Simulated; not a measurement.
This script for a rigid scan of one bond length of CH4AlIS, SMILES S[CH2][AlH][I] with the program, Python API holds a mistake.

Script `ch4alis_scan.py`:
```python
'''Potential curve of CH4AlIS along one bond.'''

import logging
import sys

import dft as az
import numpy as np

logging.basicConfig(stream=sys.stdout, format='[%(levelname)s] %(message)s')
log = logging.getLogger('dft_job')
log.setLevel(logging.INFO)

system = (
    az.Crystal.molecule()
    .atom('S', [-0.1654, 1.8484, 0.4958])
    .atom('C', [0.7756, 0.3782, 0.3254])
    .atom('Al', [-0.4502, -1.1946, 0.0782])
    .atom('I', [-1.9489, -1.2915, -1.9316])
    .atom('H', [-0.6357, 1.8425, -0.876])
    .atom('H', [1.4574, 0.484, -0.5489])
    .atom('H', [1.4097, 0.2438, 1.2504])
    .atom('H', [-0.3505, -2.3679, 1.151])
)

symbols = [site.symbol for site in system.cartesian_sites]
start = np.array([site.position_ang for site in system.cartesian_sites])
axis = (start[7] - start[2]) / np.linalg.norm(start[7] - start[2])
moving = [7]
lengths, energies = [1.402, 1.466, 1.529, 1.593, 1.657, 1.72, 1.784, 1.88], []
for length in lengths:
    xyz = start.copy()
    xyz[moving] += (length - np.linalg.norm(start[7] - start[2])) * axis
    point = az.Crystal.molecule()
    for symbol, place in zip(symbols, xyz):
        point = point.atom(symbol, place.tolist())
    setup = point.calculation().basis(gaussian='def2-SVPX').functional('B3LYP', dispersion='d4')
    report = setup.run(threads=1).report
    energies.append(report['free_energy_ev'])
    log.info(f'r = {length:6.3f} A  E = {energies[-1]:.5f} eV  <S^2> = {abs(report["mean_field"]["state"]["spin_squared"]):.3f}')

# quartic fit about the minimum
fit = np.polynomial.Polynomial.fit(lengths, np.array(energies) - min(energies), 4).convert()
roots = [r.real for r in fit.deriv().roots() if abs(r.imag) < 1e-9 and fit.deriv(2)(r.real) > 0]
r_e = min(roots, key=lambda r: abs(r - lengths[int(np.argmin(energies))]))
log.info(f'minimum of the fit at {r_e:.4f} A, force constant {fit.deriv(2)(r_e):.2f} eV/A^2')
```

Running `python ch4alis_scan.py` prints:
```text
Traceback (most recent call last):
  File "ch4alis_scan.py", line 37, in <module>
    report = setup.run(threads=1).report
             ~~~~~~~~~^^^^^^^^^^^
  ...
dft.GaussianBasisError: pseudopotentials/gaussian/def2-svpx.bse can't be read: No such file or directory (os error 2)
```
(Library frames cut from the traceback.)

What is wrong, and how is it mended?

The fault: the library has no basis set of that name. The correction:

The script, `ch4alis_scan.py`:
```python
'''Potential curve of CH4AlIS along one bond.'''

import logging
import sys

import dft as az
import numpy as np

logging.basicConfig(stream=sys.stdout, format='[%(levelname)s] %(message)s')
log = logging.getLogger('dft_job')
log.setLevel(logging.INFO)

system = (
    az.Crystal.molecule()
    .atom('S', [-0.1654, 1.8484, 0.4958])
    .atom('C', [0.7756, 0.3782, 0.3254])
    .atom('Al', [-0.4502, -1.1946, 0.0782])
    .atom('I', [-1.9489, -1.2915, -1.9316])
    .atom('H', [-0.6357, 1.8425, -0.876])
    .atom('H', [1.4574, 0.484, -0.5489])
    .atom('H', [1.4097, 0.2438, 1.2504])
    .atom('H', [-0.3505, -2.3679, 1.151])
)

symbols = [site.symbol for site in system.cartesian_sites]
start = np.array([site.position_ang for site in system.cartesian_sites])
axis = (start[7] - start[2]) / np.linalg.norm(start[7] - start[2])
moving = [7]
lengths, energies = [1.402, 1.466, 1.529, 1.593, 1.657, 1.72, 1.784, 1.88], []
for length in lengths:
    xyz = start.copy()
    xyz[moving] += (length - np.linalg.norm(start[7] - start[2])) * axis
    point = az.Crystal.molecule()
    for symbol, place in zip(symbols, xyz):
        point = point.atom(symbol, place.tolist())
    setup = point.calculation().basis(gaussian='def2-SVP').functional('B3LYP', dispersion='d4')
    report = setup.run(threads=1).report
    energies.append(report['free_energy_ev'])
    log.info(f'r = {length:6.3f} A  E = {energies[-1]:.5f} eV  <S^2> = {abs(report["mean_field"]["state"]["spin_squared"]):.3f}')

# quartic fit about the minimum
fit = np.polynomial.Polynomial.fit(lengths, np.array(energies) - min(energies), 4).convert()
roots = [r.real for r in fit.deriv().roots() if abs(r.imag) < 1e-9 and fit.deriv(2)(r.real) > 0]
r_e = min(roots, key=lambda r: abs(r - lengths[int(np.argmin(energies))]))
log.info(f'minimum of the fit at {r_e:.4f} A, force constant {fit.deriv(2)(r_e):.2f} eV/A^2')
```

With that change:

```console
$ python ch4alis_scan.py
[INFO] r =  1.402 A  E = -26633.93161 eV  <S^2> = 0.000
[INFO] r =  1.466 A  E = -26634.10304 eV  <S^2> = 0.000
[INFO] r =  1.529 A  E = -26634.18695 eV  <S^2> = 0.000
[INFO] r =  1.593 A  E = -26634.20477 eV  <S^2> = 0.000
[INFO] r =  1.657 A  E = -26634.16991 eV  <S^2> = 0.000
[INFO] r =  1.720 A  E = -26634.09621 eV  <S^2> = 0.000
[INFO] r =  1.784 A  E = -26633.99144 eV  <S^2> = 0.000
[INFO] r =  1.880 A  E = -26633.79831 eV  <S^2> = 0.000
[INFO] minimum of the fit at 1.5800 A, force constant 13.64 eV/A^2
```

Total energies depend on the basis set; only differences at equal settings carry meaning. The rest of the molecule is held rigid at a force-field or estimated start geometry, and the basis set is modest; single-reference methods fail as a bond breaks. def2 sets replace the cores of elements past krypton by effective core potentials. b3lyp holds the VWN-RPA fit, as in Gaussian; the form of ORCA and Turbomole is b3lyp5. The orbitals are restricted, so S² is zero by construction. Wall time of the script: 27 s on 1 thread of Arm Neoverse V2, with other jobs on the host, peak memory 0.28 GiB.
